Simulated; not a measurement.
# YbPb: two normal modes frozen in, part 2 of 2

A grid of calculations on YbPb (P4/mmm, No. 123; 2 atoms in the cell), to see where the energy is lowest and how it rises around there.

DFT PBEsol, scalar-relativistic, plane waves, PAW.

## Step 4: The zero of the map

input.yaml reads:

```yaml
crystal:
  lattice:
    - [3.5143060426, 0.0, 0.0]
    - [0.0, 3.5143060426, 0.0]
    - [0.0, 0.0, 4.4379985738]
  atoms:
    - { symbol: Yb, position: [0.0, 0.0, 0.0] }
    - { symbol: Pb, position: [0.5, 0.5, 0.5] }
basis:
  ecutwfc: 420
kpoints:
  mp_grid: { grid: [12, 12, 10] }
hamiltonian:
  xc: pbesol
scf:
  occupations: { method: gaussian, width: 0.15 }
output:
  forces: true
  stress: true
  eigenvalues: true
  write_density: true
  write_potential: true
  elf: true
  volumetric_format: npy
```

Started as:

```console
$ dft run input.yaml --threads 2 --pin off --max-ram 5120MiB --backend cpu --events-out ev --progress --plain --runs-dir out
```

Log, shortened:

```text
[...]
SCF converged after 8 iterations
Free energy (F): -25432.521595 eV
[...]
E sigma→0 (E₀):  -25432.512867 eV
Entropy (-TS):   -0.017457 eV (-8.728 meV/atom)
Fermi energy:    13.275563 eV
[...]
--- Forces (eV/Å), atoms counted from 1 ---
  atom   1  Yb    -0.00000000     0.00000000     0.00000000
  atom   2  Pb     0.00000000    -0.00000000    -0.00000000
[...]
--- Stress (GPa, compression-positive) ---
       -0.005226       0.000000       0.000000
        0.000000      -0.005226       0.000000
        0.000000       0.000000      -0.017825
  P = ⅓ Tr σ = -0.0094 GPa (-0.094 kbar)
--- Band table (eV; the first three rows and the last of 168) ---
  k-point 0: bands = ["-38.3107", "-10.6886", "-10.5640", "-10.5640", "-3.5403", "-3.3710", "-3.2851", "-3.2851", "-3.2785", "2.7266", "12.4182", "12.7258", "12.7975", "12.8322", "12.8322", "12.8583", "12.8583", "12.8641", "13.3549", "14.0345", "16.7292", "16.7292", "17.1693"]
[...]
```

Wall time 8 s (2 threads of Arm Neoverse V2, shared host); peak memory 0.46 GiB.

Density in a lattice plane of the grid's cell (edges 3.51 and 4.44 Å, at 0.000 of the third edge), which holds Yb.

Values in e/Å³, 12 rows by 10 columns:
```
20.07 10.68  2.27  0.36  0.11  0.08  0.11  0.36  2.27 10.68
 3.12  1.87  0.60  0.18  0.10  0.09  0.10  0.18  0.60  1.87
 0.36  0.28  0.16  0.11  0.10  0.10  0.10  0.11  0.16  0.28
 0.09  0.09  0.09  0.10  0.11  0.12  0.11  0.10  0.09  0.09
 0.06  0.07  0.08  0.10  0.12  0.13  0.12  0.10  0.08  0.07
 0.06  0.06  0.08  0.11  0.13  0.14  0.13  0.11  0.08  0.06
 0.06  0.07  0.08  0.10  0.12  0.13  0.12  0.10  0.08  0.07
 0.09  0.09  0.09  0.10  0.11  0.12  0.11  0.10  0.09  0.09
 0.36  0.28  0.16  0.11  0.10  0.10  0.10  0.11  0.16  0.28
 3.12  1.87  0.60  0.18  0.10  0.09  0.10  0.18  0.60  1.87
20.07 10.68  2.27  0.36  0.11  0.08  0.11  0.36  2.27 10.68
41.16 21.49  4.11  0.50  0.11  0.08  0.11  0.50  4.11 21.49
```
Columns run along the first of these edges and rows up along the second, over one cell in 10 and 12 even steps from the bottom left corner. Atoms in the plane (fractional): Yb at (0.00, 0.00).

ELF in the same plane.

Ten even steps from '0' (0.05) to '9' (0.80):
```
89998520000000258999
99987410001000147899
98864200011100024688
65431000122210001345
21100001233321000011
00000012333332100000
00001122333332211000
00011223333333221100
11112222233322222111
11112222222222222111
11112222233322222111
00011223333333221100
00001122333332211000
00000012333332100000
21100001233321000011
65431000122210001345
98864200011100024688
99987410001000147899
89998520000000258999
78998630000000368998
```
Columns run along the first of these edges and rows up along the second, over one cell in 20 and 20 even steps from the bottom left corner. Atoms in the plane (fractional): Yb at (0.00, 0.00).

Both are smooth fields of the valence electrons: close to the nuclei they are not physical.

Maxima of ELF outside the ion cores: 0.49 beside Pb, off the lines to its neighbours, 1.5 Å from Pb.

## Step 5: Harmonic modes of this cell

input.yaml, as its differences from that of step 4:

```diff
@@ -17,8 +17,8 @@
 output:
-  forces: true
-  stress: true
   eigenvalues: true
-  write_density: true
-  write_potential: true
-  elf: true
-  volumetric_format: npy
+phonons:
+  method: fd
+  supercell: [1, 1, 1]
+  amplitude: 0.02
+  eigenvectors: true
+  dielectric: false
```

Started as:

```console
$ dft run input.yaml --threads 2 --pin off --max-ram 5120MiB --backend cpu --events-out ev --progress --plain --runs-dir out
```

Log, shortened:

```text
Warning: RAYON_NUM_THREADS=2 ignored (pool sized by the plan → 2); use --threads N
[...]
[... 4 set-up lines as earlier in the session ...]
[...]
Crystal: 2 atoms, lattice volume = 54.811 Å³
[...]
  ASR residual: 2.443e-4 → 0.000e0 eV/Å²; symmetrization residual: 8.195e-5 eV/Å²
  largest component of a force at the reference: 1.5e-28 eV/Å
  ASR residual per site (eV/Å²): 2.44e-4 1.12e-4
  Γ frequencies (cm⁻¹): 0.00 0.00 0.00 77.09 77.09 101.47
  density of states and harmonic sums: on the 18×18×14 q-mesh, interpolated from the force constants of a 1×1×1 supercell (no non-analytic term)
  largest difference from the sums on the solved wave vectors: F 7.48e-1 eV, S 1.01e-3 and C_V 2.58e-4 eV/K
[...]
```

Wall time 50 s (2 threads of Arm Neoverse V2, shared host); peak memory 0.8 GiB.

Wavenumbers in cm⁻¹, from the file of eigenvectors (i: imaginary; no LO–TO term): 1: 0, 2: 0, 3: 0, 4: 77, 5: 77, 6: 101. Three modes near zero are the rigid translations.

## Step 6: Setting up the map

The energy is mapped over two normal modes frozen in (zone-centre modes of the cell shown).

First coordinate, amplitude of mode 4 (77 cm⁻¹), largest displacement: 11 values from −0.208 Å. Second coordinate, amplitude of mode 5 (77 cm⁻¹), largest displacement: 11 values from −0.208 Å.

Nothing else is relaxed (the cell and all other modes fixed). Energies count from the relaxed high-symmetry cell. Points are written as (first, second).

Displacement patterns for an amplitude of 1 (Å):

| atom | x1 | y1 | z1 | x2 | y2 | z2 |
| --- | --- | --- | --- | --- | --- | --- |
| Yb1 | 1.000 | 0.000 | 0.000 | 0.000 | 1.000 | 0.000 |
| Pb2 | -0.835 | 0.000 | 0.000 | 0.000 | -0.835 | 0.000 |

Of the runs on the grid, 8 are shown in the steps below; the others differ only in the two coordinates.

## Step 7: Point (−0.125 Å, −0.042 Å)

input.yaml reads:

```yaml
crystal:
  lattice:
    - [3.5143060426, 0.0, 0.0]
    - [0.0, 3.5143060426, 0.0]
    - [0.0, 0.0, 4.4379985738]
  atoms:
    - { symbol: Yb, position: [-0.0355119897, -0.0118373299, 0.0] }
    - { symbol: Pb, position: [0.5296589385, 0.5098863128, 0.5] }
basis:
  ecutwfc: 420
kpoints:
  mp_grid: { grid: [12, 12, 10] }
hamiltonian:
  xc: pbesol
scf:
  occupations: { method: gaussian, width: 0.15 }
output:
  forces: true
  stress: true
  eigenvalues: true
```

Started as:

```console
$ dft run input.yaml --threads 2 --pin off --max-ram 5120MiB --backend cpu --events-out ev --progress --plain --runs-dir out
```

Log, shortened:

```text
Warning: RAYON_NUM_THREADS=2 ignored (pool sized by the plan → 2); use --threads N
[...]
[... 4 set-up lines as earlier in the session ...]
[...]
Crystal: 2 atoms, lattice volume = 54.811 Å³
[...]
Entropy (-TS):   -0.017425 eV (-8.712 meV/atom)
Fermi energy:    13.258458 eV
[...]
--- Forces (eV/Å), atoms counted from 1 ---
  atom   1  Yb     0.47138107     0.17280727    -0.00000000
  atom   2  Pb    -0.47137842    -0.17280599     0.00000000
[...]
--- Stress (GPa, compression-positive) ---
        0.151168       0.316487       0.000000
        0.316486       0.471782       0.000000
        0.000000       0.000000       0.932640
  P = ⅓ Tr σ = 0.5185 GPa (5.185 kbar)
--- Band table (eV; the first three rows and the last of 444) ---
[... band rows left out ...]
[...]
```

Wall time 27 s (2 threads of Arm Neoverse V2, shared host); peak memory 0.76 GiB.

That is 60 meV from the zero.

## Step 8: Grid point (−0.125 Å, −0.125 Å)

input.yaml, as its differences from that of step 7:

```diff
@@ -6,4 +6,4 @@
   atoms:
-    - { symbol: Yb, position: [-0.0355119897, -0.0118373299, 0.0] }
-    - { symbol: Pb, position: [0.5296589385, 0.5098863128, 0.5] }
+    - { symbol: Yb, position: [-0.0355119897, -0.0355119897, 0.0] }
+    - { symbol: Pb, position: [0.5296589385, 0.5296589385, 0.5] }
 basis:
```

Started as:

```console
$ dft run input.yaml --threads 2 --pin off --max-ram 5120MiB --backend cpu --events-out ev --progress --plain --runs-dir out
```

Log, shortened:

```text
[...]
SCF converged after 8 iterations
Free energy (F): -25432.408805 eV
[...]
E sigma→0 (E₀):  -25432.400057 eV
Entropy (-TS):   -0.017495 eV (-8.748 meV/atom)
Fermi energy:    13.244744 eV
[...]
--- Forces (eV/Å), atoms counted from 1 ---
  atom   1  Yb     0.51314466     0.51314466    -0.00000000
  atom   2  Pb    -0.51313817    -0.51313817     0.00000000
[...]
--- Stress (GPa, compression-positive) ---
        0.558261       0.938212       0.000000
        0.938212       0.558261       0.000000
        0.000000       0.000000       1.781786
  P = ⅓ Tr σ = 0.9661 GPa (9.661 kbar)
--- Band table (eV; the first three rows and the last of 258) ---
  k-point 0: bands = ["-38.3313", "-10.7229", "-10.5926", "-10.5766", "-3.5679", "-3.4053", "-3.3281", "-3.3082", "-3.3036", "2.7069", "12.4004", "12.6144", "12.7656", "12.8043", "12.8115", "12.8284", "12.8329", "12.8453", "13.3206", "13.8218", "16.6056", "17.0977", "17.4251"]
[...]
```

It took 16 s on 2 threads of Arm Neoverse V2, shared host; peak memory 0.58 GiB.

Energy on the map's scale: 113 meV.

## Step 9: Grid point (−0.042 Å, −0.042 Å)

input.yaml, as its differences from that of step 8:

```diff
@@ -6,4 +6,4 @@
   atoms:
-    - { symbol: Yb, position: [-0.0355119897, -0.0355119897, 0.0] }
-    - { symbol: Pb, position: [0.5296589385, 0.5296589385, 0.5] }
+    - { symbol: Yb, position: [-0.0118373299, -0.0118373299, 0.0] }
+    - { symbol: Pb, position: [0.5098863128, 0.5098863128, 0.5] }
 basis:
```

Started as:

```console
$ dft run input.yaml --threads 2 --pin off --max-ram 5120MiB --backend cpu --events-out ev --progress --plain --runs-dir out
```

Log, shortened:

```text
Warning: RAYON_NUM_THREADS=2 ignored (pool sized by the plan → 2); use --threads N
[...]
[... 4 set-up lines as earlier in the session ...]
[...]
Crystal: 2 atoms, lattice volume = 54.811 Å³
[...]
Entropy (-TS):   -0.017456 eV (-8.728 meV/atom)
Fermi energy:    13.271990 eV
[...]
--- Forces (eV/Å), atoms counted from 1 ---
  atom   1  Yb     0.15875359     0.15875359    -0.00000000
  atom   2  Pb    -0.15875392    -0.15875392     0.00000000
[...]
--- Stress (GPa, compression-positive) ---
        0.059658       0.106966       0.000000
        0.106966       0.059658       0.000000
        0.000000       0.000000       0.169573
  P = ⅓ Tr σ = 0.0963 GPa (0.963 kbar)
--- Band table (eV; the first three rows and the last of 258) ---
[... band rows left out ...]
[...]
```

Run time: 17 s. Hardware: 2 threads of Arm Neoverse V2, shared host; peak memory 0.58 GiB.

Energy on the map's scale: 12 meV.

## Step 10: Grid point (−0.083 Å, −0.042 Å)

input.yaml, as its differences from that of step 9:

```diff
@@ -6,4 +6,4 @@
   atoms:
-    - { symbol: Yb, position: [-0.0118373299, -0.0118373299, 0.0] }
-    - { symbol: Pb, position: [0.5098863128, 0.5098863128, 0.5] }
+    - { symbol: Yb, position: [-0.0236746598, -0.0118373299, 0.0] }
+    - { symbol: Pb, position: [0.5197726257, 0.5098863128, 0.5] }
 basis:
```

Started as:

```console
$ dft run input.yaml --threads 2 --pin off --max-ram 5120MiB --backend cpu --events-out ev --progress --plain --runs-dir out
```

Log, shortened:

```text
Warning: RAYON_NUM_THREADS=2 ignored (pool sized by the plan → 2); use --threads N
[...]
[... 4 set-up lines as earlier in the session ...]
[...]
Crystal: 2 atoms, lattice volume = 54.811 Å³
[...]
Entropy (-TS):   -0.017451 eV (-8.725 meV/atom)
Fermi energy:    13.266753 eV
[...]
--- Forces (eV/Å), atoms counted from 1 ---
  atom   1  Yb     0.31625095     0.16403268    -0.00000000
  atom   2  Pb    -0.31625055    -0.16403226     0.00000000
[...]
--- Stress (GPa, compression-positive) ---
        0.096621       0.212807       0.000000
        0.212807       0.214341       0.000000
        0.000000       0.000000       0.454330
  P = ⅓ Tr σ = 0.2551 GPa (2.551 kbar)
--- Band table (eV; the first three rows and the last of 444) ---
[... band rows left out ...]
[...]
```

Run time: 28 s. Hardware: 2 threads of Arm Neoverse V2, shared host; peak memory 0.76 GiB.

On the map this point reads 30 meV.

## Step 11: The run at (−0.042 Å, 0.000 Å)

input.yaml, as its differences from that of step 10:

```diff
@@ -6,4 +6,4 @@
   atoms:
-    - { symbol: Yb, position: [-0.0236746598, -0.0118373299, 0.0] }
-    - { symbol: Pb, position: [0.5197726257, 0.5098863128, 0.5] }
+    - { symbol: Yb, position: [-0.0118373299, 0.0, 0.0] }
+    - { symbol: Pb, position: [0.5098863128, 0.5, 0.5] }
 basis:
```

Started as:

```console
$ dft run input.yaml --threads 2 --pin off --max-ram 5120MiB --backend cpu --events-out ev --progress --plain --runs-dir out
```

Log, shortened:

```text
Warning: RAYON_NUM_THREADS=2 ignored (pool sized by the plan → 2); use --threads N
[...]
[... 4 set-up lines as earlier in the session ...]
[...]
Crystal: 2 atoms, lattice volume = 54.811 Å³
[...]
Entropy (-TS):   -0.017456 eV (-8.728 meV/atom)
Fermi energy:    13.273776 eV
[...]
--- Forces (eV/Å), atoms counted from 1 ---
  atom   1  Yb     0.15699381     0.00000000    -0.00000000
  atom   2  Pb    -0.15699438     0.00000000     0.00000000
[...]
--- Stress (GPa, compression-positive) ---
        0.007986       0.000000       0.000000
        0.000000       0.046558       0.000000
        0.000000       0.000000       0.075151
  P = ⅓ Tr σ = 0.0432 GPa (0.432 kbar)
--- Band table (eV; the first three rows and the last of 294) ---
[... band rows left out ...]
[...]
```

Run time: 18 s. Hardware: 2 threads of Arm Neoverse V2, shared host; peak memory 0.61 GiB.

Energy on the map's scale: 6 meV.

## Step 12: Point (−0.125 Å, −0.083 Å)

input.yaml, as its differences from that of step 11:

```diff
@@ -6,4 +6,4 @@
   atoms:
-    - { symbol: Yb, position: [-0.0118373299, 0.0, 0.0] }
-    - { symbol: Pb, position: [0.5098863128, 0.5, 0.5] }
+    - { symbol: Yb, position: [-0.0355119897, -0.0236746598, 0.0] }
+    - { symbol: Pb, position: [0.5296589385, 0.5197726257, 0.5] }
 basis:
```

Started as:

```console
$ dft run input.yaml --threads 2 --pin off --max-ram 5120MiB --backend cpu --events-out ev --progress --plain --runs-dir out
```

Log, shortened:

```text
[...]
SCF converged after 8 iterations
Free energy (F): -25432.441555 eV
[...]
E sigma→0 (E₀):  -25432.432828 eV
Entropy (-TS):   -0.017454 eV (-8.727 meV/atom)
Fermi energy:    13.253191 eV
[...]
--- Forces (eV/Å), atoms counted from 1 ---
  atom   1  Yb     0.48710145     0.34428686    -0.00000000
  atom   2  Pb    -0.48709671    -0.34428334     0.00000000
[...]
--- Stress (GPa, compression-positive) ---
        0.303664       0.630125       0.000000
        0.630125       0.506807       0.000000
        0.000000       0.000000       1.250249
  P = ⅓ Tr σ = 0.6869 GPa (6.869 kbar)
--- Band table (eV; the first three rows and the last of 444) ---
  k-point 0: bands = ["-38.3255", "-10.7129", "-10.5842", "-10.5734", "-3.5602", "-3.3955", "-3.3162", "-3.3017", "-3.2966", "2.7122", "12.4053", "12.6433", "12.7746", "12.8121", "12.8192", "12.8348", "12.8415", "12.8511", "13.3302", "13.8765", "16.6368", "16.9748", "17.3822"]
[...]
```

Wall time 28 s (2 threads of Arm Neoverse V2, shared host); peak memory 0.76 GiB.

Energy on the map's scale: 80 meV.

## Step 13: The run at (−0.083 Å, 0.000 Å)

input.yaml, as its differences from that of step 12:

```diff
@@ -6,4 +6,4 @@
   atoms:
-    - { symbol: Yb, position: [-0.0355119897, -0.0236746598, 0.0] }
-    - { symbol: Pb, position: [0.5296589385, 0.5197726257, 0.5] }
+    - { symbol: Yb, position: [-0.0236746598, 0.0, 0.0] }
+    - { symbol: Pb, position: [0.5197726257, 0.5, 0.5] }
 basis:
```

Started as:

```console
$ dft run input.yaml --threads 2 --pin off --max-ram 5120MiB --backend cpu --events-out ev --progress --plain --runs-dir out
```

Log, shortened:

```text
[...]
SCF converged after 8 iterations
Free energy (F): -25432.497656 eV
[...]
E sigma→0 (E₀):  -25432.488932 eV
Entropy (-TS):   -0.017448 eV (-8.724 meV/atom)
Fermi energy:    13.268535 eV
[...]
--- Forces (eV/Å), atoms counted from 1 ---
  atom   1  Yb     0.31273259     0.00000000    -0.00000000
  atom   2  Pb    -0.31273277     0.00000000     0.00000000
[...]
--- Stress (GPa, compression-positive) ---
        0.045279       0.000000       0.000000
        0.000000       0.201526       0.000000
        0.000000       0.000000       0.355638
  P = ⅓ Tr σ = 0.2008 GPa (2.008 kbar)
--- Band table (eV; the first three rows and the last of 294) ---
  k-point 0: bands = ["-38.3153", "-10.6959", "-10.5691", "-10.5680", "-3.5464", "-3.3784", "-3.2946", "-3.2903", "-3.2841", "2.7221", "12.4142", "12.6985", "12.7904", "12.8263", "12.8298", "12.8485", "12.8570", "12.8586", "13.3472", "13.9827", "16.7222", "16.7706", "17.2508"]
[...]
```

It took 18 s on 2 threads of Arm Neoverse V2, shared host; peak memory 0.61 GiB.

That is 24 meV from the zero.

## Step 14: Grid point (−0.083 Å, −0.083 Å)

input.yaml, as its differences from that of step 13:

```diff
@@ -6,4 +6,4 @@
   atoms:
-    - { symbol: Yb, position: [-0.0236746598, 0.0, 0.0] }
-    - { symbol: Pb, position: [0.5197726257, 0.5, 0.5] }
+    - { symbol: Yb, position: [-0.0236746598, -0.0236746598, 0.0] }
+    - { symbol: Pb, position: [0.5197726257, 0.5197726257, 0.5] }
 basis:
```

Started as:

```console
$ dft run input.yaml --threads 2 --pin off --max-ram 5120MiB --backend cpu --events-out ev --progress --plain --runs-dir out
```

Log, shortened:

```text
[...]
SCF converged after 8 iterations
Free energy (F): -25432.472642 eV
[...]
E sigma→0 (E₀):  -25432.463914 eV
Entropy (-TS):   -0.017456 eV (-8.728 meV/atom)
Fermi energy:    13.261520 eV
[...]
--- Forces (eV/Å), atoms counted from 1 ---
  atom   1  Yb     0.32679258     0.32679258    -0.00000000
  atom   2  Pb    -0.32679096    -0.32679096     0.00000000
[...]
--- Stress (GPa, compression-positive) ---
        0.250451       0.423499       0.000000
        0.423499       0.250451       0.000000
        0.000000       0.000000       0.751652
  P = ⅓ Tr σ = 0.4175 GPa (4.175 kbar)
--- Band table (eV; the first three rows and the last of 258) ---
  k-point 0: bands = ["-38.3199", "-10.7036", "-10.5768", "-10.5696", "-3.5526", "-3.3861", "-3.3044", "-3.2952", "-3.2897", "2.7177", "12.4102", "12.6726", "12.7832", "12.8196", "12.8259", "12.8448", "12.8500", "12.8530", "13.3394", "13.9321", "16.6601", "16.9010", "17.2969"]
[...]
```

Run time: 16 s. Hardware: 2 threads of Arm Neoverse V2, shared host; peak memory 0.58 GiB.

On the map this point reads 49 meV.

## Step 15: The map

21 points were computed, 100 more follow by symmetry. Energies in meV, from the relaxed high-symmetry cell:

| amplitude of mode 5 (77 cm⁻¹), largest displacement (Å) ↓, amplitude of mode 4 (77 cm⁻¹), largest displacement (Å) → | −0.208 | −0.166 | −0.125 | −0.083 | −0.042 | 0.000 | 0.042 | 0.083 | 0.125 | 0.166 | 0.208 |
| --- | --- | --- | --- | --- | --- | --- | --- | --- | --- | --- | --- |
| 0.208 | 336 | 269 | 216 | 178 | 155 | 148 | 155 | 178 | 216 | 269 | 336 |
| 0.166 | 269 | 207 | 158 | 123 | 102 | 95 | 102 | 123 | 158 | 207 | 269 |
| 0.125 | 216 | 158 | 113 | 80 | 60 | 54 | 60 | 80 | 113 | 158 | 216 |
| 0.083 | 178 | 123 | 80 | 49 | 30 | 24 | 30 | 49 | 80 | 123 | 178 |
| 0.042 | 155 | 102 | 60 | 30 | 12 | 6 | 12 | 30 | 60 | 102 | 155 |
| 0.000 | 148 | 95 | 54 | 24 | 6 | 0 | 6 | 24 | 54 | 95 | 148 |
| −0.042 | 155 | 102 | 60 | 30 | 12 | 6 | 12 | 30 | 60 | 102 | 155 |
| −0.083 | 178 | 123 | 80 | 49 | 30 | 24 | 30 | 49 | 80 | 123 | 178 |
| −0.125 | 216 | 158 | 113 | 80 | 60 | 54 | 60 | 80 | 113 | 158 | 216 |
| −0.166 | 269 | 207 | 158 | 123 | 102 | 95 | 102 | 123 | 158 | 207 | 269 |
| −0.208 | 336 | 269 | 216 | 178 | 155 | 148 | 155 | 178 | 216 | 269 | 336 |

The largest force on an atom (eV/Å) at each point:

| amplitude of mode 5 (77 cm⁻¹), largest displacement (Å) ↓, amplitude of mode 4 (77 cm⁻¹), largest displacement (Å) → | −0.208 | −0.166 | −0.125 | −0.083 | −0.042 | 0.000 | 0.042 | 0.083 | 0.125 | 0.166 | 0.208 |
| --- | --- | --- | --- | --- | --- | --- | --- | --- | --- | --- | --- |
| 0.208 | 1.37 | 1.19 | 1.03 | 0.89 | 0.80 | 0.76 | 0.80 | 0.89 | 1.03 | 1.19 | 1.37 |
| 0.166 | 1.19 | 1.03 | 0.87 | 0.74 | 0.65 | 0.62 | 0.65 | 0.74 | 0.87 | 1.03 | 1.19 |
| 0.125 | 1.03 | 0.87 | 0.73 | 0.60 | 0.50 | 0.47 | 0.50 | 0.60 | 0.73 | 0.87 | 1.03 |
| 0.083 | 0.89 | 0.74 | 0.60 | 0.46 | 0.36 | 0.31 | 0.36 | 0.46 | 0.60 | 0.74 | 0.89 |
| 0.042 | 0.80 | 0.65 | 0.50 | 0.36 | 0.23 | 0.16 | 0.23 | 0.36 | 0.50 | 0.65 | 0.80 |
| 0.000 | 0.76 | 0.62 | 0.47 | 0.31 | 0.16 | 0.00 | 0.16 | 0.31 | 0.47 | 0.62 | 0.76 |
| −0.042 | 0.80 | 0.65 | 0.50 | 0.36 | 0.23 | 0.16 | 0.23 | 0.36 | 0.50 | 0.65 | 0.80 |
| −0.083 | 0.89 | 0.74 | 0.60 | 0.46 | 0.36 | 0.31 | 0.36 | 0.46 | 0.60 | 0.74 | 0.89 |
| −0.125 | 1.03 | 0.87 | 0.73 | 0.60 | 0.50 | 0.47 | 0.50 | 0.60 | 0.73 | 0.87 | 1.03 |
| −0.166 | 1.19 | 1.03 | 0.87 | 0.74 | 0.65 | 0.62 | 0.65 | 0.74 | 0.87 | 1.03 | 1.19 |
| −0.208 | 1.37 | 1.19 | 1.03 | 0.89 | 0.80 | 0.76 | 0.80 | 0.89 | 1.03 | 1.19 | 1.37 |

## Step 16: Outcome

The summary covers parts 1 to 2. Changes of volume or cell count from the first structure of part 1.

| quantity | value |
| --- | --- |
| relaxed cell | a = 3.514 Å, b = 3.514 Å, c = 4.438 Å, α = 90.00°, β = 90.00°, γ = 90.00° |
| space group (0.01 Å) | P4/mmm (No. 123) |
| volume | 27.41 Å³/atom |
| lowest point | (0.000 Å, 0.000 Å), 0 meV |
| highest computed point | (−0.208 Å, −0.208 Å), 336 meV above the lowest |
| modes | 6 from 0 to 101 cm⁻¹ |
| largest force on an atom (eV/Å) | 0.00 at (0.000 Å, 0.000 Å) to 1.37 at (−0.208 Å, −0.208 Å); 0.00 at the lowest point |
| time for all points | 7.8 min on 2 threads, shared host |

In words: The relaxed volume is 5.5 % smaller than at the start. The shape changed too: the edges of the input's cell moved by -0.7, -0.7, -4.3 %. The cell is stable against its own zone-centre modes, which says nothing of other wave vectors. The lowest computed point is at (0.000 Å, 0.000 Å), which is the relaxed high-symmetry cell itself. The grid shows no other well, apart from its symmetry copies. The highest computed point, (−0.208 Å, −0.208 Å), lies 336 meV above the lowest. Round the minimum the two coordinates are nearly uncoupled. With the other coordinates free, the energies away from the reference would be the same or lower. The runs treat Pb, Yb without spin-orbit coupling.
